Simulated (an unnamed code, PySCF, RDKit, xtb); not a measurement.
# C4H8BrNSi: which of the isomers drawn lies lowest?, part 2 of 2

Which of a sample of isomers of C4H8BrNSi is the most stable in the gas at 298.15 K, and what are its properties? The sample is small against all isomers, and the most stable one of this formula need not be in it.

xtb, the unnamed code and PySCF; isolated molecules. The steps go on from the part before.

**11. c316a at CCSD(T)/def2-SVP**

input.yaml

```yaml
crystal:
  periodic: [false, false, false]
  atoms:
    - {symbol: C, position_ang: [-2.999383, -0.614355, -0.594880]}
    - {symbol: C, position_ang: [-1.852930, -0.617935, 0.441317]}
    - {symbol: C, position_ang: [-1.745044, -1.978000, 1.167025]}
    - {symbol: C, position_ang: [-2.015090, 0.474122, 1.401997]}
    - {symbol: Br, position_ang: [0.268027, -1.758777, -1.950952]}
    - {symbol: "N", position_ang: [-2.102422, 1.369090, 2.156896]}
    - {symbol: Si, position_ang: [-0.174745, -0.180063, -0.414557]}
    - {symbol: H, position_ang: [-2.810908, -1.388614, -1.365029]}
    - {symbol: H, position_ang: [-3.965092, -0.842129, -0.099340]}
    - {symbol: H, position_ang: [-3.094511, 0.366228, -1.101002]}
    - {symbol: H, position_ang: [-0.938932, -1.977140, 1.926588]}
    - {symbol: H, position_ang: [-2.700103, -2.217234, 1.677573]}
    - {symbol: H, position_ang: [-1.531869, -2.779264, 0.431729]}
    - {symbol: H, position_ang: [0.927975, -0.181628, 0.599532]}
    - {symbol: H, position_ang: [-0.289574, 1.141416, -1.110890]}
basis:
  gaussian:
    orbitals: def2-SVP
correlation:
  method: ccsd_t
  frozen_orbitals: {Si: 5, C: 1, Br: 9, H: 0, "N": 1}
```

Started as:

```
$ dft run input.yaml --threads 4 --pin off --max-ram 7830MiB --events-out events.jsonl --progress --plain --runs-dir runs
```

Log, shortened:

```text
Warning: RAYON_NUM_THREADS=4 ignored (pool sized by the plan → 4); use --threads N
Functional definition: HF
  name "HF"
[...]
1620 factors; integrals over basis functions are off by at most 1.5e-3 eV
[...]
mean field -83577.24846331 eV, -3071.4072303329 hartree, gradient 2.8e-6 eV, S^2 0.000000; 0 other end points of the search recorded, 0 dependent functions left out
19 core orbitals not correlated: weight in the atoms' cores, before any rotation towards them, 1.000 or more for the frozen orbitals, at most 0.000 for the correlated occupied ones
reference -83577.24846331 eV, -3071.4072303329 hartree; 25, 25 occupied and 116, 116 virtual orbitals, 1620 factors
second order -28.35699778 eV of doubles, -0.00000000 eV of singles
cycle   1  -28.84502868 eV  change   -4.9e-1 eV  update   1.3e-1
[...]
cycle   9  -29.84117420 eV  change   -1.9e-5 eV  update   1.5e-5
perturbative correction -1.01575656 eV, -0.0373283649 hartree
Total energy: -83608.10539407 eV, -3072.5412016227 hartree
```

Run time: 57 s. Hardware: 4 threads of Arm Neoverse V1, shared host; peak memory 1.6 GiB.

For c489a the log finds that unrestricted Hartree-Fock orbitals lie lower, a sign to watch the closed-shell reference there.

**12. Putting it together**

Energies in kcal/mol from c316a; G adds the thermal terms to the CCSD(T)/def2-SVP + MP2/def2-TZVPP - MP2/def2-SVP energy. The columns left of the relaxed level are at the tight-binding geometries.

```csv
label,SMILES,spin,GFN2-xTB,HF/STO-3G,r2SCAN-D4/def2-SVP,PBE-D3(BJ)/def2-SVP,HF/def2-SVP,MP2/def2-SVP,CCSD(T)/def2-SVP + MP2/def2-TZVPP - MP2/def2-SVP,G,share at equilibrium,T1
c316a,CC(C)(C#N)[SiH2]Br,singlet,0.0,0.0,0.0,0.0,0.0,0.0,0.0,0.0,79.6 %,0.010
c489a,Br[SiH2]N1C=CCC1,singlet,-33.8,-0.4,-5.9,-8.1,-3.2,3.5,-1.1,0.9,17.9 %,0.010
c940a,C[C@H](CC#N)[SiH2]Br,singlet,1.9,1.1,1.7,1.0,0.0,2.3,1.8,2.0,2.5 %,0.010
```

Lowest found: c316a, `CC(C)(C#N)[SiH2]Br`, a singlet. Bond lengths: C1–C2 1.545 Å, C2–C3 1.545 Å, C2–C4 1.463 Å, C4–N6 1.174 Å, C2–Si7 1.934 Å, Br5–Si7 2.247 Å, C1–H8 1.108 Å, C1–H9 1.109 Å, C1–H10 1.108 Å, C3–H11 1.108 Å, C3–H12 1.109 Å, C3–H13 1.108 Å, Si7–H14 1.498 Å, Si7–H15 1.498 Å. Some angles: C1–C2–C3 111.6°, C1–C2–C4 110.9°, C1–C2–Si7 110.3°, C3–C2–C4 110.9°, C3–C2–Si7 110.3°, C4–C2–Si7 102.6°, C2–C4–N6 177.6°, C2–Si7–Br5 108.3°, C2–C1–H8 109.8°, C2–C1–H9 110.2°.

```xyz
15

C    -2.9994   -0.6144   -0.5949
C    -1.8529   -0.6179    0.4413
C    -1.7450   -1.9780    1.1670
C    -2.0151    0.4741    1.4020
Br    0.2680   -1.7588   -1.9510
N    -2.1024    1.3691    2.1569
Si   -0.1747   -0.1801   -0.4146
H    -2.8109   -1.3886   -1.3650
H    -3.9651   -0.8421   -0.0993
H    -3.0945    0.3662   -1.1010
H    -0.9389   -1.9771    1.9266
H    -2.7001   -2.2172    1.6776
H    -1.5319   -2.7793    0.4317
H     0.9280   -0.1816    0.5995
H    -0.2896    1.1414   -1.1109
```

**13. Density, orbitals and dipole (PBE0/def2-SVPD)**

input.yaml, as its differences from that of step 11:

```diff
@@ -20,5 +20,5 @@
   gaussian:
-    orbitals: def2-SVP
-correlation:
-  method: ccsd_t
-  frozen_orbitals: {Si: 5, C: 1, Br: 9, H: 0, "N": 1}
+    orbitals: def2-SVPD
+hamiltonian:
+  xc: pbe0
+output: {forces: true, orbitals: {seedname: orbitals}}
```

Started as:

```
$ dft run input.yaml --threads 4 --pin off --max-ram 7830MiB --events-out events.jsonl --progress --plain --runs-dir runs
```

Log, shortened:

```text
Warning: RAYON_NUM_THREADS=4 ignored (pool sized by the plan → 4); use --threads N
Functional definition: PBE0
  name "PBE0"
[...]
2259 factors; integrals over basis functions are off by at most 9.7e-4 eV
[...]
mean field -83660.26740201 eV, -3074.4581200581 hartree, gradient 6.4e-5 eV, S^2 0.000000; 0 other end points of the search recorded, 0 dependent functions left out
[...]
reference -83660.26745003 eV, -3074.4581218226 hartree; 44, 44 occupied and 185, 185 virtual orbitals, 2259 factors
Total energy: -83660.26745003 eV, -3074.4581218226 hartree
Atom 0 at    -2.999383    -0.614355    -0.594880 Å, force    -0.079304     0.022930    -0.046071 eV/Å
Atom 1 at    -1.852930    -0.617935     0.441317 Å, force     0.044206    -0.091350    -0.102151 eV/Å
Atom 2 at    -1.745044    -1.978000     1.167025 Å, force     0.002158    -0.065535     0.068059 eV/Å
[...]
Atom 5 at    -2.102422     1.369090     2.156896 Å, force     0.148333    -1.357887    -1.156694 eV/Å
Atom 6 at    -0.174745    -0.180063    -0.414557 Å, force    -0.024224     0.078913     0.078254 eV/Å
Atom 7 at    -2.810908    -1.388614    -1.365029 Å, force    -0.054338     0.213853     0.234123 eV/Å
Atom 8 at    -3.965092    -0.842129    -0.099340 Å, force     0.279396     0.063502    -0.135524 eV/Å
Atom 9 at    -3.094511     0.366228    -1.101002 Å, force     0.029611    -0.278995     0.154098 eV/Å
Atom 10 at    -0.938932    -1.977140     1.926588 Å, force    -0.234896     0.008538    -0.217278 eV/Å
Atom 11 at    -2.700103    -2.217234     1.677573 Å, force     0.269717     0.073929    -0.149047 eV/Å
Atom 12 at    -1.531869    -2.779264     0.431729 Å, force    -0.074560     0.235848     0.205742 eV/Å
Atom 13 at     0.927975    -0.181628     0.599532 Å, force    -0.142585    -0.027635    -0.161826 eV/Å
Atom 14 at    -0.289574     1.141416    -1.110890 Å, force     0.021069    -0.205390     0.068125 eV/Å
Dipole moment:    -0.057707    -0.475263    -0.326849 e Å
```

It took 8.4 s on 4 threads of Arm Neoverse V1, shared host; peak memory 0.94 GiB.

**14. Electronic excitations (TD-PBE0/def2-SVPD)**

An in-house driver calls PySCF's response routines at TD-PBE0/def2-SVPD; it has no typed input.

Log:

```text
coarse grid: 59360 points
cycle   1  E = -3074.4027277982  dE = -6.271e-01  |g| = 4.591e-01  |ddm| = 6.356e+00
cycle   2  E = -3074.2508516478  dE =  1.519e-01  |g| = 9.414e-01  |ddm| = 2.112e+00
cycle   3  E = -3074.4526271866  dE = -2.018e-01  |g| = 1.495e-01  |ddm| = 1.612e+00
cycle   4  E = -3074.4577097112  dE = -5.083e-03  |g| = 4.290e-02  |ddm| = 2.562e-01
cycle   5  E = -3074.4581592391  dE = -4.495e-04  |g| = 7.988e-03  |ddm| = 8.742e-02
cycle   6  E = -3074.4581709435  dE = -1.170e-05  |g| = 1.857e-03  |ddm| = 2.617e-02
cycle   7  E = -3074.4581718462  dE = -9.027e-07  |g| = 3.882e-04  |ddm| = 7.021e-03
final grid: 123800 points
cycle   8  E = -3074.4581679891  dE = -1.786e-07  |g| = 4.647e-04  |ddm| = 2.907e-02
cycle   9  E = -3074.4581679181  dE =  7.108e-08  |g| = 7.474e-04  |ddm| = 2.995e-03
cycle  10  E = -3074.4581680318  dE = -1.137e-07  |g| = 2.034e-04  |ddm| = 1.201e-03
cycle  11  E = -3074.4581680412  dE = -9.437e-09  |g| = 1.966e-05  |ddm| = 3.634e-04
cycle  12  E = -3074.4581680413  dE = -7.958e-11  |g| = 9.609e-06  |ddm| = 1.025e-04
converged SCF energy = -3074.4581680413

Static polarisability (au): isotropic 100.729, principal 85.943 93.242 123.002

Singlet excitations
state   eV       nm        f      main configurations
  1   6.3714    194.6   0.05167   H->L 0.93
  2   6.4963    190.9   0.01239   H-1->L 0.98
  3   6.9789    177.7   0.00002   H-3->L 0.55, H->L+2 0.23
  4   7.1354    173.8   0.04741   H-2->L 0.85
  5   7.2228    171.7   0.00277   H->L+2 0.52, H-3->L 0.30, H-2->L+2 0.09
  6   7.3226    169.3   0.02354   H->L+1 0.92
  7   7.5049    165.2   0.00042   H-1->L+1 0.92
  8   7.7986    159.0   0.01543   H->L+3 0.72

Triplet excitations (Tamm-Dancoff, eV): 5.5390 6.0943 6.2043
```

The roots found:

```csv
excited state,energy (eV),strength
1,6.371,0.0517
2,6.496,0.0124
3,6.979,0.0000
4,7.135,0.0474
5,7.223,0.0028
6,7.323,0.0235
7,7.505,0.0004
8,7.799,0.0154
```

**15. NMR shieldings (GIAO PBE0/pcSseg-1)**

An in-house driver calls PySCF's response routines at GIAO PBE0/pcSseg-1; it has no typed input.

Log:

```text
coarse grid: 59360 points
cycle   1  E = -3074.6254841049  dE = -7.218e-01  |g| = 8.127e-01  |ddm| = 3.549e+00
cycle   2  E = -3074.4799639936  dE =  1.455e-01  |g| = 9.940e-01  |ddm| = 1.221e+00
cycle   3  E = -3074.6357291886  dE = -1.558e-01  |g| = 5.069e-01  |ddm| = 1.082e+00
cycle   4  E = -3074.6887552637  dE = -5.303e-02  |g| = 7.323e-02  |ddm| = 3.463e-01
cycle   5  E = -3074.6898749909  dE = -1.120e-03  |g| = 1.979e-02  |ddm| = 7.817e-02
cycle   6  E = -3074.6899678489  dE = -9.286e-05  |g| = 3.863e-03  |ddm| = 1.913e-02
cycle   7  E = -3074.6899700351  dE = -2.186e-06  |g| = 1.095e-03  |ddm| = 4.638e-03
final grid: 123800 points
cycle   8  E = -3074.6899633904  dE =  9.485e-08  |g| = 1.483e-03  |ddm| = 3.508e-03
cycle   9  E = -3074.6899623879  dE =  1.003e-06  |g| = 2.654e-03  |ddm| = 2.882e-03
cycle  10  E = -3074.6899637822  dE = -1.394e-06  |g| = 6.129e-04  |ddm| = 1.881e-03
cycle  11  E = -3074.6899638665  dE = -8.424e-08  |g| = 4.179e-05  |ddm| = 5.124e-04
cycle  12  E = -3074.6899638669  dE = -4.266e-10  |g| = 1.070e-05  |ddm| = 6.145e-05
converged SCF energy = -3074.6899638669

GIAO shielding tensors (ppm)
atom      isotropic    diamagn.    paramagn.     s11        s22        s33       span
  0 C      160.129     243.219     -83.090    145.388    152.403    182.595     37.206
  1 C      163.233     253.379     -90.147    152.376    158.160    179.162     26.786
  2 C      160.130     244.353     -84.223    145.394    152.403    182.594     37.200
  3 C       54.246     262.909    -208.663    -69.713    -64.325    296.776    366.489
  4 Br    2748.058    3126.255    -378.196   2569.235   2797.196   2877.743    308.508
  5 N      -50.469     339.628    -390.096   -217.152   -212.950    278.696    495.848
  6 Si     347.377     879.927    -532.550    311.310    346.447    384.374     73.064
  7 H       29.597      28.125       1.472     24.096     30.440     34.254     10.158
  8 H       29.583      26.820       2.763     25.400     27.206     36.144     10.744
  9 H       29.659      27.789       1.870     25.707     27.047     36.223     10.516
 10 H       29.659      28.748       0.911     25.707     27.047     36.223     10.516
 11 H       29.583      27.544       2.040     25.400     27.206     36.144     10.744
 12 H       29.597      28.883       0.713     24.096     30.440     34.254     10.158
 13 H       25.952      30.137      -4.186     21.610     24.741     31.505      9.895
 14 H       25.952      29.956      -4.004     21.610     24.741     31.505      9.895
```

Isotropic shieldings, averaged over atoms that the bond graph makes equivalent (absolute, not shifts; non-relativistic, which misses 10 ppm and more beside bromine and heavier atoms):

```csv
atoms,shielding (ppm)
"C1, C3",160.1
C2,163.2
C4,54.2
Br5,2748.1
N6,-50.5
Si7,347.4
"H8, H9, H10, H11, H12, H13",29.61
"H14, H15",25.95
```

**16. The cation at the same geometry (PBE0/def2-SVPD)**

input.yaml, as its differences from that of step 13:

```diff
@@ -19,6 +19,5 @@
 basis:
-  gaussian:
-    orbitals: def2-SVPD
-hamiltonian:
-  xc: pbe0
-output: {forces: true, orbitals: {seedname: orbitals}}
+  gaussian: {orbitals: def2-SVPD}
+total_charge: 1
+magnetization: {spin_polarized: true, initial_magnetization: 1}
+hamiltonian: {xc: {name: PBE0}}
```

Started as:

```
$ dft run input.yaml --threads 4 --pin off --max-ram 7830MiB --events-out events.jsonl --progress --plain --runs-dir runs
```

Log:

```text
Warning: RAYON_NUM_THREADS=4 ignored (pool sized by the plan → 4); use --threads N
[... 2 set-up lines as earlier in the session ...]
  parameter a = 0.25
  parameter kappa = 0.804
  parameter beta = 0.06672455060314922
  exchange = (1 - a)*pbe_x(kappa = kappa, mu = beta*pi^2/3) + a*exact_x
  correlation = pbe_c(beta = beta)
2085 factors; their error is unknown
mean field evaluation 1: about -83635.9824 eV, gradient 5.0e1 eV
mean field evaluation 2: about -83600.5956 eV, gradient 8.8e1 eV
mean field evaluation 4: about -83646.0264 eV, gradient 2.3e1 eV
mean field evaluation 8: about -83649.8526 eV, gradient 1.7e0 eV
mean field evaluation 16: about -83650.0626 eV, gradient 2.1e-2 eV
mean field evaluation 32: about -83650.0626 eV, gradient 4.9e-5 eV
mean field -83650.06262263 eV, -3074.0831013329 hartree, gradient 1.5e-5 eV, S^2 0.762643; 5 other end points of the search recorded, 0 dependent functions left out
reference -83650.06267406 eV, -3074.0831032226 hartree; 44, 43 occupied and 185, 186 virtual orbitals, 2085 factors
Total energy: -83650.06267406 eV, -3074.0831032226 hartree
```

Run time: 28 s. Hardware: 4 threads of Arm Neoverse V1, shared host; peak memory 1.3 GiB.

Difference from the parent: 10.20 eV.

**17. The anion at the same geometry (PBE0/def2-SVPD)**

input.yaml, as its differences from that of step 16:

```diff
@@ -1 +1,3 @@
+basis:
+  gaussian: {orbitals: def2-SVPD}
 crystal:
@@ -8,3 +10,3 @@
     - {symbol: Br, position_ang: [0.268027, -1.758777, -1.950952]}
-    - {symbol: "N", position_ang: [-2.102422, 1.369090, 2.156896]}
+    - {symbol: N, position_ang: [-2.102422, 1.369090, 2.156896]}
     - {symbol: Si, position_ang: [-0.174745, -0.180063, -0.414557]}
@@ -18,6 +20,5 @@
     - {symbol: H, position_ang: [-0.289574, 1.141416, -1.110890]}
-basis:
-  gaussian: {orbitals: def2-SVPD}
-total_charge: 1
+scf: {lower_state_search: "off"}
+hamiltonian: {xc: pbe0}
 magnetization: {spin_polarized: true, initial_magnetization: 1}
-hamiltonian: {xc: {name: PBE0}}
+total_charge: -1
```

Started as:

```
$ dft run input.yaml --threads 4 --pin off --max-ram 7830MiB --events-out events.jsonl --progress --plain --runs-dir runs
```

Log, shortened:

```text
Warning: RAYON_NUM_THREADS=4 ignored (pool sized by the plan → 4); use --threads N
[... 2 set-up lines as earlier in the session ...]
[...]
2085 factors; their error is unknown
[...]
mean field -83659.71478385 eV, -3074.4378117152 hartree, gradient 7.6e-6 eV, S^2 0.753682; 0 other end points of the search recorded, 0 dependent functions left out
reference -83659.71483202 eV, -3074.4378134852 hartree; 45, 44 occupied and 184, 185 virtual orbitals, 2085 factors
Total energy: -83659.71483202 eV, -3074.4378134852 hartree
Checks for a lower state left out: stability, starts, cluster_reference, orbital_swaps, neighbouring_geometries, increment
```

It took 9.9 s on 4 threads of Arm Neoverse V1, shared host; peak memory 1.1 GiB.

Parent less the species with the added electron: -0.55 eV. The extra electron isn't bound at this geometry, so the number measures the basis, not the molecule.

**18. The triplet at the same geometry (PBE0/def2-SVPD)**

input.yaml, as its differences from that of step 17:

```diff
@@ -20,5 +20,3 @@
     - {symbol: H, position_ang: [-0.289574, 1.141416, -1.110890]}
-scf: {lower_state_search: "off"}
 hamiltonian: {xc: pbe0}
-magnetization: {spin_polarized: true, initial_magnetization: 1}
-total_charge: -1
+magnetization: {spin_polarized: true, initial_magnetization: 2}
```

Started as:

```
$ dft run input.yaml --threads 4 --pin off --max-ram 7830MiB --events-out events.jsonl --progress --plain --runs-dir runs
```

Log, shortened:

```text
Warning: RAYON_NUM_THREADS=4 ignored (pool sized by the plan → 4); use --threads N
[... 7 set-up lines as earlier in the session ...]
2085 factors; their error is unknown
mean field evaluation 1: about -83636.0692 eV, gradient 5.0e1 eV
mean field evaluation 2: about -83305.3740 eV, gradient 1.5e2 eV
mean field evaluation 4: about -83643.8919 eV, gradient 3.4e1 eV
mean field evaluation 8: about -83652.9657 eV, gradient 9.5e0 eV
mean field evaluation 16: about -83653.7804 eV, gradient 1.5e-1 eV
mean field evaluation 32: about -83654.2930 eV, gradient 2.4e0 eV
mean field -83654.54111512 eV, -3074.2476828960 hartree, gradient 1.8e-5 eV, S^2 2.005495; 4 other end points of the search recorded, 0 dependent functions left out
reference -83654.54116375 eV, -3074.2476846832 hartree; 45, 43 occupied and 184, 186 virtual orbitals, 2085 factors
Total energy: -83654.54116375 eV, -3074.2476846832 hartree
```

Wall time 43 s (4 threads of Arm Neoverse V1, shared host); peak memory 1.9 GiB.

It lies 5.73 eV above the singlet.

**19. Results**

The summary covers parts 1 to 2.

| quantity | value |
| --- | --- |
| lowest structure found | CC(C)(C#N)[SiH2]Br, singlet |
| next finalist | Br[SiH2]N1C=CCC1, singlet, 0.9 kcal/mol higher in G |
| share at equilibrium, among the finalists | 79.6 % |
| funnel | 19 starts, 19 minima at GFN2-xTB, 6 screening runs, 3 relaxed, 3 ranked |
| dipole moment (PBE0/def2-SVPD) | 2.78 D |
| HOMO energy (PBE0/def2-SVPD) | -8.47 eV |
| LUMO energy (PBE0/def2-SVPD) | -0.87 eV |
| HOMO–LUMO gap (PBE0/def2-SVPD) | 7.60 eV |
| lowest excitation (TD-PBE0/def2-SVPD) | 6.37 eV (f = 0.052) |
| lowest triplet excitation, same level, Tamm-Dancoff | 5.54 eV |
| vertical ionisation energy | 10.20 eV |
| vertical electron affinity | -0.55 eV (unbound: the value depends on the basis) |
| vertical triplet less singlet | +5.73 eV |

In words: The search ends on `CC(C)(C#N)[SiH2]Br`. Its margin of 0.9 kcal/mol is inside the likely error of CCSD(T)/def2-SVP + MP2/def2-TZVPP - MP2/def2-SVP with harmonic terms (about 1.5 kcal/mol), so the order of the first two is not settled. The thermal terms turn the order: in electronic energy alone `Br[SiH2]N1C=CCC1` is lowest. They come from GFN2-xTB, so the order rests on a rough term. With modes this soft, harmonic terms can't settle so small a difference. MP2/def2-SVP already puts its bonding pattern lowest among the structures in one piece; GFN2-xTB, HF/STO-3G, r2SCAN-D4/def2-SVP, PBE-D3(BJ)/def2-SVP and HF/def2-SVP favour the singlet Br[SiH2]N1C=CCC1. Lowest found is not proven lowest: the search is finite, and each finalist counts with one conformer. Only 6 drawn patterns were tried, so whole families of isomers are missing, and the result ranks this sample alone. The lowest isomer need not be the one that is made and kept in a bottle, which depends on barriers.
